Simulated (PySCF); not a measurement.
# C2H8BS− (SMILES [BH3-]SCC): MP2/6-311G(d,p)

What is the vertical singlet–triplet gap of C2H8BS− at MP2/6-311G**? Input form: a Python script.

Program for the calculation: PySCF 2.14.0.

## 1. Starting point

C2H8BS−: 12 atoms, total charge -1, spin state singlet. As SMILES, `[BH3-]SCC`. Geometry: relaxed at GFN2-xTB. This is one conformer, not always the lowest.

Bond lengths: B1–S2 1.953 Å, S2–C3 1.827 Å, C3–C4 1.519 Å, B1–H5 1.211 Å, B1–H6 1.203 Å, B1–H7 1.211 Å, C3–H8 1.093 Å, C3–H9 1.093 Å, C4–H10 1.088 Å, C4–H11 1.089 Å, C4–H12 1.094 Å. Some angles: B1–S2–C3 99.5°, S2–C3–C4 112.1°, S2–B1–H5 106.7°, S2–B1–H6 106.3°, S2–B1–H7 108.0°, S2–C3–H8 107.1°, S2–C3–H9 107.2°, C4–C3–H8 110.6°, C4–C3–H9 110.5°, C3–C4–H10 109.2°.

## 2. The energy at MP2/6-311G(d,p)

Input file job.py:

```python
from pyscf import gto, mp

mol = gto.M(
    atom=[
    ('B', (0.326050, 1.938020, -0.007080)),
    ('S', (-0.104880, 0.639300, 1.386610)),
    ('C', (-0.772580, -0.707000, 0.348390)),
    ('C', (0.327720, -1.556550, -0.264210)),
    ('H', (-0.701830, 2.156840, -0.609100)),
    ('H', (0.734960, 2.917290, 0.558820)),
    ('H', (1.171910, 1.451300, -0.724710)),
    ('H', (-1.418110, -1.315970, 0.987030)),
    ('H', (-1.377680, -0.242500, -0.434010)),
    ('H', (0.979910, -0.922670, -0.861250)),
    ('H', (0.922360, -2.017200, 0.522860)),
    ('H', (-0.087840, -2.340880, -0.903350)),
],
    spin=0,
    verbose=4,
    max_memory=1860,
    basis='6-311g**',
    charge=-1,
)

mf = mol.RHF()
mf.conv_tol = 1e-10
mf.kernel()
if not mf.converged:
    mf = mf.newton().run(mf.mo_coeff, mf.mo_occ)

pt = mp.MP2(mf, frozen=8).run()
e_tot = pt.e_tot
print(f'total energy: {e_tot:.8f} hartree')
```

Launch:

```
OMP_NUM_THREADS=1 python job.py
```

What it wrote:

```text
PySCF version 2.14.0

[INPUT] num. atoms = 12
[INPUT] num. electrons = 42
[INPUT] charge = -1
[INPUT] spin (= nelec alpha-beta = 2S) = 0
[INPUT] symmetry False subgroup None
[INPUT] Mole.unit = angstrom
[INPUT] Symbol           X                Y                Z      unit          X                Y                Z       unit  Magmom
[INPUT]  1 B      0.326050000000   1.938020000000  -0.007080000000 AA    0.616145202914   3.662327023930  -0.013379260962 Bohr   0.0
[INPUT]  2 S     -0.104880000000   0.639300000000   1.386610000000 AA   -0.198194475944   1.208101911434   2.620313141583 Bohr   0.0
[INPUT]  3 C     -0.772580000000  -0.707000000000   0.348390000000 AA   -1.459964609316  -1.336036370067   0.658361684537 Bohr   0.0
[INPUT]  4 C      0.327720000000  -1.556550000000  -0.264210000000 AA    0.619301045542  -2.941453199192  -0.499284539371 Bohr   0.0
[INPUT]  5 H     -0.701830000000   2.156840000000  -0.609100000000 AA   -1.326266486003   4.075836894507  -1.151032182473 Bohr   0.0
[INPUT]  6 H      0.734960000000   2.917290000000   0.558820000000 AA    1.388873112510   5.512879125932   1.056016752929 Bohr   0.0
[INPUT]  7 H      1.171910000000   1.451300000000  -0.724710000000 AA    2.214588942639   2.742559524581  -1.369503419734 Bohr   0.0
[INPUT]  8 H     -1.418110000000  -1.315970000000   0.987030000000 AA   -2.679839514507  -2.486822888144   1.865216376729 Bohr   0.0
[INPUT]  9 H     -1.377680000000  -0.242500000000  -0.434010000000 AA   -2.603437887291  -0.458258585207  -0.820160035322 Bohr   0.0
[INPUT] 10 H      0.979910000000  -0.922670000000  -0.861250000000 AA    1.851761526723  -1.743593603352  -1.627526624782 Bohr   0.0
[INPUT] 11 H      0.922360000000  -2.017200000000   0.522860000000 AA    1.743007788254  -3.811955538473   0.988062201490 Bohr   0.0
[INPUT] 12 H     -0.087840000000  -2.340880000000  -0.903350000000 AA   -0.165993542782  -4.423622090472  -1.707084094626 Bohr   0.0

nuclear repulsion = 158.159187007603
number of shells = 68
number of NR pGTOs = 202
number of NR cGTOs = 128
basis = 6-311g**
ecp = {}

******** <class 'pyscf.scf.hf.RHF'> ********
method = RHF
initial guess = minao
damping factor = 0
level_shift factor = 0
DIIS = <class 'pyscf.scf.diis.CDIIS'>
diis_start_cycle = 1
diis_space = 8
diis_damp = 0
SCF conv_tol = 1e-10
SCF conv_tol_grad = None
SCF max_cycles = 50
direct_scf = True
direct_scf_tol = 1e-13
Set gradient conv threshold to 1e-05
Initial guess from minao.
init E= -502.861134791506
  HOMO = -0.248373305918394  LUMO = 0.0867322226101522  gap/eV = 9.11869
cycle= 1 E= -502.589876265095  delta_E= 0.271  |g|= 0.398  |ddm|=  2.4
  HOMO = -0.0761277426117223  LUMO = 0.275019424898159  gap/eV = 9.55520
cycle= 2 E= -502.645501374325  delta_E= -0.0556  |g|= 0.176  |ddm|= 0.738
  HOMO = -0.125566798798016  LUMO = 0.293281774020315  gap/eV = 11.39745
cycle= 3 E= -502.65394875408  delta_E= -0.00845  |g|= 0.0512  |ddm|= 0.232
  HOMO = -0.127767695718643  LUMO = 0.293565935818892  gap/eV = 11.46507
cycle= 4 E= -502.655004340544  delta_E= -0.00106  |g|= 0.011  |ddm|= 0.0806
  HOMO = -0.124688232796946  LUMO = 0.293959016055055  gap/eV = 11.39197
cycle= 5 E= -502.655065673298  delta_E= -6.13e-05  |g|= 0.0037  |ddm|= 0.0238
  HOMO = -0.125601841473879  LUMO = 0.29385322508987  gap/eV = 11.41395
cycle= 6 E= -502.655074249316  delta_E= -8.58e-06  |g|= 0.00144  |ddm|= 0.0096
  HOMO = -0.125622274014832  LUMO = 0.293951648139018  gap/eV = 11.41719
cycle= 7 E= -502.655075765775  delta_E= -1.52e-06  |g|= 0.000314  |ddm|= 0.00468
  HOMO = -0.125690815626922  LUMO = 0.29398340458559  gap/eV = 11.41992
cycle= 8 E= -502.65507585938  delta_E= -9.36e-08  |g|= 5.57e-05  |ddm|= 0.00118
  HOMO = -0.125694832738636  LUMO = 0.293983607513408  gap/eV = 11.42003
cycle= 9 E= -502.655075861896  delta_E= -2.52e-09  |g|= 1.59e-05  |ddm|= 0.000177
  HOMO = -0.12569512928176  LUMO = 0.293984796164655  gap/eV = 11.42007
cycle= 10 E= -502.655075862044  delta_E= -1.49e-10  |g|= 5.03e-06  |ddm|= 4.21e-05
  HOMO = -0.125694691283902  LUMO = 0.293984758437915  gap/eV = 11.42006
cycle= 11 E= -502.655075862063  delta_E= -1.86e-11  |g|= 1.02e-06  |ddm|= 1.44e-05
  HOMO = -0.12569475580207  LUMO = 0.293984812690803  gap/eV = 11.42006
Extra cycle  E= -502.655075862064  delta_E= -6.82e-13  |g|= 4.52e-07  |ddm|= 2.46e-06
converged SCF energy = -502.655075862064

******** <class 'pyscf.mp.mp2.RMP2'> ********
nocc = 13, nmo = 120
frozen orbitals 8
E(RMP2) = -503.228965924773  E_corr = -0.573890062709803
E(SCS-RMP2) = -503.233279799227  E_corr = -0.578203937163744
E_corr(same-spin) = -0.127458620870792
E_corr(oppo-spin) = -0.446431441839011
total energy: -503.22896592 hartree
```

Wall time 5.4 s (1 thread of Arm Neoverse V2, shared host); peak memory 0.47 GiB.

## 3. The triplet, same level

Input file job.py:

```python
from pyscf import gto, mp

mol = gto.Mole()
mol.atom = '''
B      0.616145     3.662327    -0.013379
S     -0.198194     1.208102     2.620313
C     -1.459965    -1.336036     0.658362
C      0.619301    -2.941453    -0.499285
H     -1.326266     4.075837    -1.151032
H      1.388873     5.512879     1.056017
H      2.214589     2.742560    -1.369503
H     -2.679840    -2.486823     1.865216
H     -2.603438    -0.458259    -0.820160
H      1.851762    -1.743594    -1.627527
H      1.743008    -3.811956     0.988062
H     -0.165994    -4.423622    -1.707084
'''
mol.verbose = 3
mol.max_memory = 1860
mol.charge = -1
mol.spin = 2
mol.basis = '6-311g**'
mol.unit = 'bohr'
mol.build()

calc0 = mol.UHF()
calc0.conv_tol = 1e-10
calc0.kernel()
if not calc0.converged:
    calc0 = calc0.newton().run(calc0.mo_coeff, calc0.mo_occ)

pt = mp.MP2(calc0, frozen=8).run()
energy = pt.e_tot
print('Final energy', energy)
```

Launch:

```
OMP_NUM_THREADS=1 python job.py
```

What it wrote:

```text
WARN: HOMO 0.0867322299711996 >= LUMO -0.248373289012183

converged SCF energy = -502.472769178353  <S^2> = 2.0182248  2S+1 = 3.0121254
E(UMP2) = -503.037616767944  E_corr = -0.564847589591096
E(SCS-UMP2) = -503.03893807771  E_corr = -0.566168899356323
Final energy -503.0376167679443
```

It took 13 s on 1 thread of Arm Neoverse V2, shared host; peak memory 0.5 GiB.

## 4. Outcome

At MP2/6-311G**, 8 core orbitals frozen:

```
                                                           quantity          value
                                              singlet: total energy  -503.22897 Eh
                       singlet: HOMO energy (Hartree–Fock orbitals)       -3.42 eV
                       singlet: LUMO energy (Hartree–Fock orbitals)        8.00 eV
     singlet: HOMO–LUMO gap (to an unbound level, set by the basis)       11.42 eV
               singlet: correlation energy (8 core orbitals frozen)     -573.9 mEh
                                              triplet: total energy  -503.03762 Eh
triplet: HOMO energy (Hartree–Fock orbitals) (highest over α and β)        2.24 eV
 triplet: LUMO energy (Hartree–Fock orbitals) (lowest over α and β)        5.32 eV
               triplet: correlation energy (8 core orbitals frozen)     -564.8 mEh
                         triplet: ⟨S²⟩ of the reference determinant          2.018
                   vertical energy of the triplet above the singlet       5.207 eV
```

What this shows: At this shape the triplet lies 5.21 eV (120 kcal/mol) above the singlet. For an anion a state so high probably lies above electron detachment. The HOMO (triplet) lies at positive energy, 2.24 eV: the electron is unbound at this level or held by a compact basis; values depend on the basis.
